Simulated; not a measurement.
**FH2NS2Si: inputs that go wrong**

Aim: try 3 inputs for FH2NS2Si as typed, read how each ends, and find what has to change.

The runs use an electronic-structure code, Gaussian basis; the settings change from run to run.

**1. The geometry**

An earlier PBE0-D4 in a triple-zeta def2 set relaxation fixed the geometry.

SMILES `N[Si]1(F)SS1`, 7 atoms, charge 0, spin multiplicity 1.

Atoms are counted from 1 here; the program's logs count them from 0.

Bond lengths: N1–Si2 1.674 Å, N1–H6 1.004 Å, N1–H7 1.005 Å, Si2–F3 1.584 Å, Si2–S4 2.079 Å, Si2–S5 2.079 Å, S4–S5 2.191 Å. Angles: Si2–N1–H6 123.2°, Si2–N1–H7 122.3°, H6–N1–H7 114.5°, N1–Si2–F3 105.1°, N1–Si2–S4 123.7°, N1–Si2–S5 123.8°, F3–Si2–S4 118.5°, F3–Si2–S5 118.4°, S4–Si2–S5 63.6°, Si2–S4–S5 58.2°, Si2–S5–S4 58.2°.

Coordinates:

```mol
FH2NS2Si
  3D, bonds by distance, orders not assigned

  7  7  0  0  0  0  0  0  0  0999 V2000
    0.5266    0.1689    1.0627 N   0  0
   -0.1785   -0.3012   -0.3811 Si  0  0
   -0.1930   -1.8841   -0.3365 F   0  0
   -1.7911    0.6802   -1.2516 S   0  0
    0.1822    0.6343   -2.2023 S   0  0
    0.6709    1.1298    1.3170 H   0  0
    0.8440   -0.4958    1.7462 H   0  0
  1  2  8  0
  2  3  8  0
  2  4  8  0
  4  5  8  0
  1  6  8  0
  1  7  8  0
  2  5  8  0
M  END
```

**2. Try 1**

Contents of in.yaml:

```yaml
crystal:
  periodic: [false, false, false]
  atoms:
    - {symbol: N, position_ang: [0.526642, 0.168879, 1.062678]}
    - {symbol: Si, position_ang: [-0.178506, -0.301223, -0.381110]}
    - {symbol: F, position_ang: [-0.192970, -1.884102, -0.336542]}
    - {symbol: S, position_ang: [-1.791143, 0.680219, -1.251641]}
    - {symbol: S, position_ang: [0.182192, 0.634320, -2.202315]}
    - {symbol: H, position_ang: [0.670940, 1.129776, 1.317024]}
    - {symbol: H, position_ang: [0.844045, -0.495769, 1.746207]}
basis:
  gaussian: {orbitals: x2c-TZVPPall}
magnetization: {spin_polarized: true, initial_magnetization: 2}
hamiltonian: {xc: {name: PBE}, dispersion: d3bjatm}
accuracy: high
charge: 1
output: {forces: true}
```

Run with:

```sh
$ dft run in.yaml --threads 2 --pin off --events-out ev --progress --plain --max-ram 4352MiB
```

Log:

```text
Error: YAML parse error: error: line 16 column 1: unknown field `charge`, expected one of crystal, accuracy, basis, kpoints, hamiltonian, magnetization, projection, total_charge, correlation, batch, efield, external_charges, scf, relax, neb, saddle, md, ramp, phonons, dielectric, real_time, elastic, magnetic_configurations, gw, evaluate, workflow, output, checkpoint, execution
  --> <input>:16:1
   |
14 | hamiltonian: {xc: {name: PBE}, dispersion: d3bjatm}
15 | accuracy: high
16 | charge: 1
   | ^ unknown field `charge`, expected one of crystal, accuracy, basis, kpoints, hamiltonian, magnetization, projection, total_charge, correlation, batch, efield, external_charges, scf, relax, neb, saddle, md, ramp, phonons, dielectric, real_time, elastic, magnetic_configurations, gw, evaluate, workflow, output, checkpoint, execution
17 | output: {forces: true}
   |
```

Wall time 0.05 s (2 threads of Arm Neoverse V2, shared host).

Diagnosis: Refused before any calculation. The input holds a key that doesn't belong there. Cure: remove the key, or spell it as the input reference has it, and set charge and spin to those of the species named.

**3. Try 2**

Contents of in.yaml:

```yaml
crystal:
  periodic: [false, false, false]
  atoms:
    - {symbol: N, position_ang: [0.526642, 0.168879, 1.062678]}
    - {symbol: Si, position_ang: [-0.178506, -0.301223, -0.381110]}
    - {symbol: F, position_ang: [-0.192970, -1.884102, -0.336542]}
    - {symbol: S, position_ang: [-1.791143, 0.680219, -1.251641]}
    - {symbol: S, position_ang: [0.182192, 0.634320, -2.202315]}
    - {symbol: H, position_ang: [0.670940, 1.129776, 1.317024]}
    - {symbol: H, position_ang: [0.844045, -0.495769, 1.746207]}
basis:
  gaussian: {orbitals: def2-TZVPP}
magnetization: {spin_polarized: true, initial_magnetization: 3}
hamiltonian: {xc: {name: HF}}
correlation: {method: mp2}
output: {forces: true}
```

The command is unchanged.

Log:

```text
Error: a molecule whose nuclei and cores have a total charge of 64 cannot have a net charge of 0 together with 3 unpaired electrons
```

Wall time 0.05 s (2 threads of Arm Neoverse V2, shared host).

Diagnosis: Refused before any calculation. The number of unpaired electrons doesn't fit the electron count. To mend it, make charge and initial_magnetization agree: an even electron count takes an even number of unpaired electrons.

**4. Try 3**

Contents of in.yaml:

```yaml
crystal:
  periodic: [false, false, false]
  atoms:
    - {symbol: N, position_ang: [0.526642, 0.168879, 1.062678]}
    - {symbol: Si, position_ang: [-0.178506, -0.301223, -0.381110]}
    - {symbol: F, position_ang: [-0.192970, -1.884102, -0.336542]}
    - {symbol: S, position_ang: [-1.791143, 0.680219, -1.251641]}
    - {symbol: S, position_ang: [0.182192, 0.634320, -2.202315]}
    - {symbol: H, position_ang: [0.670940, 1.129776, 1.317024]}
    - {symbol: h, position_ang: [0.844045, -0.495769, 1.746207]}
basis:
  gaussian: {orbitals: def2-SVPD, final_grid: {core_spheres: 5, valence_spheres: 4, degree: 11}}
hamiltonian: {xc: {name: PBE}}
```

Same command.

Log:

```text
Error: YAML parse error: error: line 10 column 16: `h` is not an element symbol (H … Og, case-exact)
  --> <input>:10:16
   |
 8 |     - {symbol: S, position_ang: [0.182192, 0.634320, -2.202315]}
 9 |     - {symbol: H, position_ang: [0.670940, 1.129776, 1.317024]}
10 |     - {symbol: h, position_ang: [0.844045, -0.495769, 1.746207]}
   |                ^ `h` is not an element symbol (H … Og, case-exact)
11 | basis:
12 |   gaussian: {orbitals: def2-SVPD, final_grid: {core_spheres: 5, valence_spheres:…
   |
```

Run time: 0.05 s. Hardware: 2 threads of Arm Neoverse V2, shared host.

**Diagnosis.** Refused before any calculation. An element symbol is wrong. Cure: correct the symbol.

**5. How the tries ended**

```csv
try,level,ended,cause,time
1,PBE/x2c-TZVPPall,refused,the input holds a key that doesn't belong there,0.05 s
2,MP2/def2-TZVPP,refused,the number of unpaired electrons doesn't fit the electron count,0.05 s
3,PBE/def2-SVPD,refused,an element symbol is wrong,0.05 s
```

3 refused. A refusal costs next to no computing time.
